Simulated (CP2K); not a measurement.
# CH4GeN2O (SMILES [OH][GeH]1[N]=C[NH]1), step by step, part 3 of 4

CP2K 2026.2. Earlier steps stand in the parts before.

## Step 4: A geometry optimisation at PM6 (held atoms (4, 2), held value 3.8741 angstrom, restraint k 0.5 a.u.) (run 7)

Input file gas.inp:

```
&GLOBAL
    PROJECT_NAME gas
    RUN_TYPE GEO_OPT
    PRINT_LEVEL LOW
&END GLOBAL

&FORCE_EVAL
    METHOD QS
    &DFT
        CHARGE 0
        MULTIPLICITY 1
        ! Quickstep
        &QS
            METHOD PM6
            EPS_DEFAULT 1.0E-10
            &SE
                &COULOMB
                    CUTOFF [angstrom] 50
                    RC_RANGE [angstrom] 0
                &END COULOMB
                &EXCHANGE
                    CUTOFF [angstrom] 50
                    RC_RANGE [angstrom] 0
                &END EXCHANGE
            &END SE
        &END QS
        &POISSON
            PERIODIC NONE
            POISSON_SOLVER ANALYTIC
        &END POISSON
        &SCF
            SCF_GUESS ATOMIC
            EPS_SCF 1.0E-07
            MAX_SCF 100
            ADDED_MOS 2
            &DIAGONALIZATION
                ALGORITHM STANDARD
            &END DIAGONALIZATION
            &MIXING
                METHOD DIRECT_P_MIXING
                ALPHA 0.4
            &END MIXING
        &END SCF
        ! extra output
        &PRINT
            &MOMENTS
                PERIODIC F
                REFERENCE COM
                MAX_MOMENT 1
            &END MOMENTS
            &MULLIKEN OFF
            &END MULLIKEN
            &HIRSHFELD OFF
            &END HIRSHFELD
        &END PRINT
    &END DFT
    &SUBSYS
        &CELL
            ABC [angstrom] 10.5 11.8 11.9
            PERIODIC NONE
        &END CELL
        &COORD
            O      4.274160     6.835475     7.743220
            Ge     5.730834     7.741776     7.764987
            N      6.031110     4.730185     6.394960
            C      5.509870     4.836145     5.212120
            N      5.049150     6.055005     4.905830
            H      3.982660     7.733255     7.894800
            H      6.517340     7.809125     6.671220
            H      5.457160     3.990875     4.539110
            H      4.641810     6.258335     4.005200
        &END COORD
        &COLVAR
            &DISTANCE
                ATOMS 4 2
            &END DISTANCE
        &END COLVAR
    &END SUBSYS
&END FORCE_EVAL

! ionic moves
&MOTION
    &GEO_OPT
        OPTIMIZER BFGS
        MAX_ITER 100
        MAX_FORCE 0.001
        RMS_FORCE 6.7E-04
    &END GEO_OPT
    &CONSTRAINT
        &COLLECTIVE
            COLVAR 1
            INTERMOLECULAR T
            TARGET [angstrom] 3.8741
            &RESTRAINT
                K 0.5
            &END RESTRAINT
        &END COLLECTIVE
    &END CONSTRAINT
    &PRINT
        &TRAJECTORY
            &EACH
                GEO_OPT 1
            &END EACH
        &END TRAJECTORY
        &FORCES ON
            &EACH
                GEO_OPT 1
            &END EACH
        &END FORCES
        &RESTART OFF
        &END RESTART
        &RESTART_HISTORY OFF
        &END RESTART_HISTORY
    &END PRINT
&END MOTION
```

On the command line:

```bash
$ OMP_NUM_THREADS=1 cp2k.psmp -i gas.inp > gas.out 2>&1
```

What it wrote:

```text
CP2K| version string:                                       CP2K version 2026.2
 CP2K| Input file name                                                   gas.inp

 GLOBAL| Basis set file name                                           BASIS_SET
 GLOBAL| Potential file name                                           POTENTIAL
 GLOBAL| Coordinate file name                                      __STD_INPUT__
 GLOBAL| Method name                                                        CP2K
 GLOBAL| Project name                                                        gas
 GLOBAL| Run type                                                        GEO_OPT
 GLOBAL| FFT library                                                       FFTW3
 GLOBAL| Diagonalization library                                       ScaLAPACK
 GLOBAL| Global print level                                                  LOW
 GLOBAL| Total number of message passing processes                             1
 GLOBAL| Number of threads for this process                                    1
 GLOBAL| CPU model name                                                  UNKNOWN

          ----------------------------------------------------------------------
 COLVARS| COLVAR INPUT INDEX:        1
 COLVARS| BOND          >>> ATOMS:                                     4       2
          ----------------------------------------------------------------------
 RESTRAINT| Active restraint on COLLECTIVE section Nr.     1. K [a.u.]= 0.500000

 GENERATE|  Preliminary Number of Bonds generated:                             0
 GENERATE|  Achieved consistency in connectivity generation.

                                   2008 - 2015

 SEMIEMPIRICAL|                             Coulomb Integral cutoff/taper values
 SEMIEMPIRICAL| Cutoff [a.u.]                                             94.486
 SEMIEMPIRICAL| Taper  [a.u.]                                             94.486
 SEMIEMPIRICAL| Range  [a.u.]                                              0.000

 SEMIEMPIRICAL|                            Exchange Integral cutoff/taper values
 SEMIEMPIRICAL| Cutoff [a.u.]                                             94.486
 SEMIEMPIRICAL| Taper  [a.u.]                                             94.486
 SEMIEMPIRICAL| Range  [a.u.]                                              0.000

 TOTAL NUMBERS AND MAXIMUM NUMBERS

  Total number of            - Atomic kinds:                                   5
                             - Atoms:                                          9
                             - Shell sets:                                    14
                             - Shells:                                        14
                             - Primitive Cartesian functions:                 84
                             - Cartesian basis functions:                     24
                             - Spherical basis functions:                     24

  Maximum angular momentum of the orbital basis functions:                     1

 SCF PARAMETERS         Density guess:                                    ATOMIC
                        --------------------------------------------------------
                        max_scf:                                             100
                        max_scf_history:                                       0
                        max_diis:                                              4
                        --------------------------------------------------------
                        eps_scf:                                        1.00E-07
                        eps_scf_history:                                0.00E+00
                        eps_diis:                                       1.00E-01
                        eps_eigval:                                     1.00E-05
                        --------------------------------------------------------
                        level_shift [a.u.]:                             0.000000
                        added MOs                                         2    0
                        --------------------------------------------------------
                        Mixing method:                           DIRECT_P_MIXING
                        --------------------------------------------------------
                        No outer SCF

 BFGS| Use rational function optimization for step estimation:                NO
 BFGS| Use model Hessian for initial guess:                                  YES
 BFGS| Restart Hessian:                                                       NO
 BFGS| Trust radius:                                                       0.472

 *******************************************************************************
 ***                     STARTING GEOMETRY OPTIMIZATION                      ***
 ***                                   BFGS                                  ***
 *******************************************************************************

 Extrapolation method: initial_guess

 Number of electrons:                                                         28
 Number of occupied orbitals:                                                 14
 Number of molecular orbitals:                                                16

 Number of orbital functions:                                                 24
 Number of independent orbital functions:                                     24

 SCF WAVEFUNCTION OPTIMIZATION

  Step     Update method      Time    Convergence         Total energy    Change
  ------------------------------------------------------------------------------
     1 P_Mix/Diag. 0.40E+00    0.0     0.80800161       -26.6854390142 -2.67E+01
     2 P_Mix/Diag. 0.40E+00    0.0     0.77746724       -28.7867935914 -2.10E+00
     3 P_Mix/Diag. 0.40E+00    0.0     0.44676550       -30.3079845144 -1.52E+00
     4 P_Mix/Diag. 0.40E+00    0.0     0.27247795       -31.3218392150 -1.01E+00
     5 P_Mix/Diag. 0.40E+00    0.0     0.17237929       -31.9690033377 -6.47E-01
     6 P_Mix/Diag. 0.40E+00    0.0     0.11275980       -32.3723299381 -4.03E-01
     7 P_Mix/Diag. 0.40E+00    0.0     0.07633297       -32.6202467279 -2.48E-01
     8 DIIS/Diag.  0.42E-02    0.0     0.09431815       -32.7714042803 -1.51E-01
     9 DIIS/Diag.  0.14E-02    0.0     0.00993877       -33.0033342586 -2.32E-01
    10 DIIS/Diag.  0.22E-02    0.0     0.01347621       -33.0031985198  1.36E-04
    11 DIIS/Diag.  0.14E-02    0.0     0.01129352       -33.0033428496 -1.44E-04
    12 DIIS/Diag.  0.71E-03    0.0     0.00612309       -33.0034116516 -6.88E-05
    13 DIIS/Diag.  0.39E-03    0.0     0.00549574       -33.0034295225 -1.79E-05
    14 DIIS/Diag.  0.35E-03    0.0     0.00229313       -33.0034369001 -7.38E-06
    15 DIIS/Diag.  0.33E-03    0.0     0.00229799       -33.0034394257 -2.53E-06
    16 DIIS/Diag.  0.31E-03    0.0     0.00484471       -33.0034420988 -2.67E-06
    17 DIIS/Diag.  0.28E-03    0.0     0.02059950       -33.0034473462 -5.25E-06
    18 DIIS/Diag.  0.18E-03    0.0     0.02285186       -33.0034656372 -1.83E-05
    19 DIIS/Diag.  0.75E-04    0.0     0.00421467       -33.0034771648 -1.15E-05
    20 DIIS/Diag.  0.54E-04    0.0     0.00641567       -33.0034782076 -1.04E-06
    21 DIIS/Diag.  0.30E-04    0.0     0.00020898       -33.0034789918 -7.84E-07
    22 DIIS/Diag.  0.15E-04    0.0     0.00090776       -33.0034790137 -2.20E-08
    23 DIIS/Diag.  0.87E-05    0.0     0.00057711       -33.0034790529 -3.92E-08
    24 DIIS/Diag.  0.47E-05    0.0     0.00037010       -33.0034790673 -1.43E-08
    25 DIIS/Diag.  0.22E-05    0.0     0.00009239       -33.0034790723 -4.99E-09
    26 DIIS/Diag.  0.16E-05    0.0     0.00012277       -33.0034790730 -7.54E-10
    27 DIIS/Diag.  0.10E-05    0.0     0.00001127       -33.0034790737 -6.81E-10
    28 DIIS/Diag.  0.10E-05    0.0     0.00002208       -33.0034790737 -4.85E-11
    29 DIIS/Diag.  0.87E-06    0.0     0.00001093       -33.0034790738 -8.42E-11
    30 DIIS/Diag.  0.82E-06    0.0     0.00001931       -33.0034790739 -3.61E-11
    31 DIIS/Diag.  0.92E-06    0.0     0.00000627       -33.0034790738  6.28E-11
    32 DIIS/Diag.  0.89E-06    0.0     0.00000505       -33.0034790738 -2.33E-11
    33 DIIS/Diag.  0.86E-06    0.0     0.00000102       -33.0034790738 -1.81E-11
    34 DIIS/Diag.  0.86E-06    0.0     0.00000188       -33.0034790738 -3.22E-12
    35 DIIS/Diag.  0.87E-06    0.0     0.00000266       -33.0034790738  5.03E-12
    36 DIIS/Diag.  0.86E-06    0.0     0.00000180       -33.0034790738 -9.09E-12
    37 DIIS/Diag.  0.85E-06    0.0     0.00000101       -33.0034790738 -5.94E-12
    38 DIIS/Diag.  0.84E-06    0.0     0.00000101       -33.0034790738 -3.04E-12
    39 DIIS/Diag.  0.84E-06    0.0     0.00000155       -33.0034790739 -3.04E-12
    40 DIIS/Diag.  0.83E-06    0.0     0.00000127       -33.0034790739 -5.00E-12
    41 DIIS/Diag.  0.83E-06    0.0     0.00000115       -33.0034790739 -3.96E-12
    42 DIIS/Diag.  0.82E-06    0.0     0.00000118       -33.0034790739 -3.52E-12
    43 DIIS/Diag.  0.82E-06    0.0     0.00000123       -33.0034790739 -3.69E-12
    44 DIIS/Diag.  0.81E-06    0.0     0.00000116       -33.0034790739 -3.82E-12
    45 DIIS/Diag.  0.81E-06    0.0     0.00000113       -33.0034790739 -3.55E-12
    46 DIIS/Diag.  0.80E-06    0.0     0.00000113       -33.0034790739 -3.53E-12
    47 DIIS/Diag.  0.79E-06    0.0     0.00000112       -33.0034790739 -3.45E-12
    48 DIIS/Diag.  0.79E-06    0.0     0.00000109       -33.0034790739 -3.44E-12
    49 DIIS/Diag.  0.78E-06    0.0     0.00000108       -33.0034790739 -3.35E-12
    50 DIIS/Diag.  0.78E-06    0.0     0.00000106       -33.0034790739 -3.30E-12
    51 DIIS/Diag.  0.77E-06    0.0     0.00000105       -33.0034790739 -3.24E-12
    52 DIIS/Diag.  0.76E-06    0.0     0.00000104       -33.0034790739 -3.18E-12
    53 DIIS/Diag.  0.76E-06    0.0     0.00000103       -33.0034790739 -3.13E-12
    54 DIIS/Diag.  0.75E-06    0.0     0.00000103       -33.0034790739 -3.07E-12
    55 DIIS/Diag.  0.75E-06    0.0     0.00000102       -33.0034790739 -3.02E-12
    56 DIIS/Diag.  0.74E-06    0.0     0.00000101       -33.0034790739 -2.99E-12
    57 DIIS/Diag.  0.74E-06    0.0     0.00000100       -33.0034790739 -2.94E-12
    58 DIIS/Diag.  0.73E-06    0.0     0.00000099       -33.0034790739 -2.88E-12
    59 DIIS/Diag.  0.73E-06    0.0     0.00000098       -33.0034790739 -2.84E-12
    60 DIIS/Diag.  0.72E-06    0.0     0.00000098       -33.0034790739 -2.76E-12
    61 DIIS/Diag.  0.71E-06    0.0     0.00000097       -33.0034790739 -2.76E-12
    62 DIIS/Diag.  0.71E-06    0.0     0.00000096       -33.0034790739 -2.70E-12
    63 DIIS/Diag.  0.70E-06    0.0     0.00000095       -33.0034790739 -2.68E-12
    64 DIIS/Diag.  0.70E-06    0.0     0.00000094       -33.0034790739 -2.61E-12
    65 DIIS/Diag.  0.69E-06    0.0     0.00000094       -33.0034790739 -2.59E-12
    66 DIIS/Diag.  0.69E-06    0.0     0.00000093       -33.0034790739 -2.57E-12
    67 DIIS/Diag.  0.68E-06    0.0     0.00000092       -33.0034790739 -2.49E-12
    68 DIIS/Diag.  0.68E-06    0.0     0.00000091       -33.0034790739 -2.49E-12
    69 DIIS/Diag.  0.67E-06    0.0     0.00000091       -33.0034790739 -2.42E-12
    70 DIIS/Diag.  0.67E-06    0.0     0.00000090       -33.0034790739 -2.38E-12
    71 DIIS/Diag.  0.66E-06    0.0     0.00000089       -33.0034790740 -2.36E-12
    72 DIIS/Diag.  0.66E-06    0.0     0.00000088       -33.0034790740 -2.30E-12
    73 DIIS/Diag.  0.65E-06    0.0     0.00000088       -33.0034790740 -2.27E-12
    74 DIIS/Diag.  0.65E-06    0.0     0.00000087       -33.0034790740 -2.21E-12
    75 DIIS/Diag.  0.64E-06    0.0     0.00000086       -33.0034790740 -2.22E-12
    76 DIIS/Diag.  0.64E-06    0.0     0.00000086       -33.0034790740 -2.19E-12
    77 DIIS/Diag.  0.63E-06    0.0     0.00000085       -33.0034790740 -2.15E-12
    78 DIIS/Diag.  0.63E-06    0.0     0.00000084       -33.0034790740 -2.10E-12
    79 DIIS/Diag.  0.62E-06    0.0     0.00000084       -33.0034790740 -2.09E-12
    80 DIIS/Diag.  0.62E-06    0.0     0.00000083       -33.0034790740 -2.02E-12
    81 DIIS/Diag.  0.61E-06    0.0     0.00000082       -33.0034790740 -1.98E-12
    82 DIIS/Diag.  0.61E-06    0.0     0.00000082       -33.0034790740 -1.98E-12
    83 DIIS/Diag.  0.60E-06    0.0     0.00000081       -33.0034790740 -1.97E-12
    84 DIIS/Diag.  0.60E-06    0.0     0.00000080       -33.0034790740 -1.94E-12
    85 DIIS/Diag.  0.59E-06    0.0     0.00000080       -33.0034790740 -1.91E-12
    86 DIIS/Diag.  0.59E-06    0.0     0.00000079       -33.0034790740 -1.83E-12
    87 DIIS/Diag.  0.58E-06    0.0     0.00000079       -33.0034790740 -1.83E-12
    88 DIIS/Diag.  0.58E-06    0.0     0.00000078       -33.0034790740 -1.78E-12
    89 DIIS/Diag.  0.57E-06    0.0     0.00000077       -33.0034790740 -1.78E-12
    90 DIIS/Diag.  0.57E-06    0.0     0.00000077       -33.0034790740 -1.71E-12
    91 DIIS/Diag.  0.57E-06    0.0     0.00000076       -33.0034790740 -1.74E-12
    92 DIIS/Diag.  0.56E-06    0.0     0.00000075       -33.0034790740 -1.69E-12
    93 DIIS/Diag.  0.56E-06    0.0     0.00000075       -33.0034790740 -1.66E-12
    94 DIIS/Diag.  0.55E-06    0.0     0.00000074       -33.0034790740 -1.68E-12
    95 DIIS/Diag.  0.55E-06    0.0     0.00000074       -33.0034790740 -1.61E-12
    96 DIIS/Diag.  0.54E-06    0.0     0.00000073       -33.0034790740 -1.58E-12
    97 DIIS/Diag.  0.54E-06    0.0     0.00000073       -33.0034790740 -1.55E-12
    98 DIIS/Diag.  0.54E-06    0.0     0.00000072       -33.0034790740 -1.56E-12
    99 DIIS/Diag.  0.53E-06    0.0     0.00000071       -33.0034790740 -1.49E-12
   100 DIIS/Diag.  0.53E-06    0.0     0.00000071       -33.0034790740 -1.52E-12

  Leaving inner SCF loop after reaching   100 steps.

  Core-core repulsion energy [eV]:                           1779.64557440038629
  Core Hamiltonian energy [eV]:                             -1471.67968299964377
  Two-electron integral energy [eV]:                        -2412.07245817068770
  Electronic energy [eV]:                                   -2677.71591208498739

  Total energy [eV]:                                         -898.07033768460144

  Atomic reference energy [eV]:                               906.60413098994991
  Heat of formation [kcal/mol]:                               196.79396429747743

 *******************************************************************************
 *   ___                                                                       *
 *  /   \                                                                      *
 * [ABORT]                                                                     *
 *  \___/     SCF run NOT converged. To continue the calculation regardless,   *
 *    |             please set the keyword IGNORE_CONVERGENCE_FAILURE.         *
 *  O/|                                                                        *
 * /| |                                                                        *
 * / \                                                            qs_scf.F:702 *
 *******************************************************************************

 ===== Routine Calling Stack =====

            7 scf_env_do_scf
            6 qs_energies
            5 qs_forces
            4 cp_eval_at
            3 geoopt_bfgs
            2 cp_geo_opt
            1 CP2K

Program received signal SIGABRT: Process abort signal.

Backtrace for this error:
#0  0x5e48bd0cf957 in ???
#1  0x5e48dd984cac in __pthread_kill_implementation
#2  0x5e48dd92bfb7 in raise
#3  0x5e48dd915d37 in abort
#4  0x5e48bd7a2d83 in ???
#5  0x5e48bd7a4297 in ???
#6  0x5e48be6799ab in ???
#7  0x5e48be683c7b in ???
#8  0x5e48be4f555b in ???
#9  0x5e48bd384d13 in ???
#10  0x5e48bd17a0cf in ???
#11  0x5e48bec4f98b in ???
#12  0x5e48bf9114c3 in ???
#13  0x5e48bec4ed83 in ???
#14  0x5e48bda56f57 in ???
#15  0x5e48bda59d0b in ???
#16  0x5e48bd170db3 in ???
#17  0x5e48bd16ef13 in ???
#18  0x5e48dd916573 in __libc_start_call_main
#19  0x5e48dd916657 in __libc_start_main_impl
#20  0x5e48bd16f06f in ???
#21  0xffffffffffffffff in ???
```

It took 0.36 s on 1 thread of Arm Neoverse V1, shared host.

The iterations ended before the threshold was met.

(Continued in part 4 of 4.)
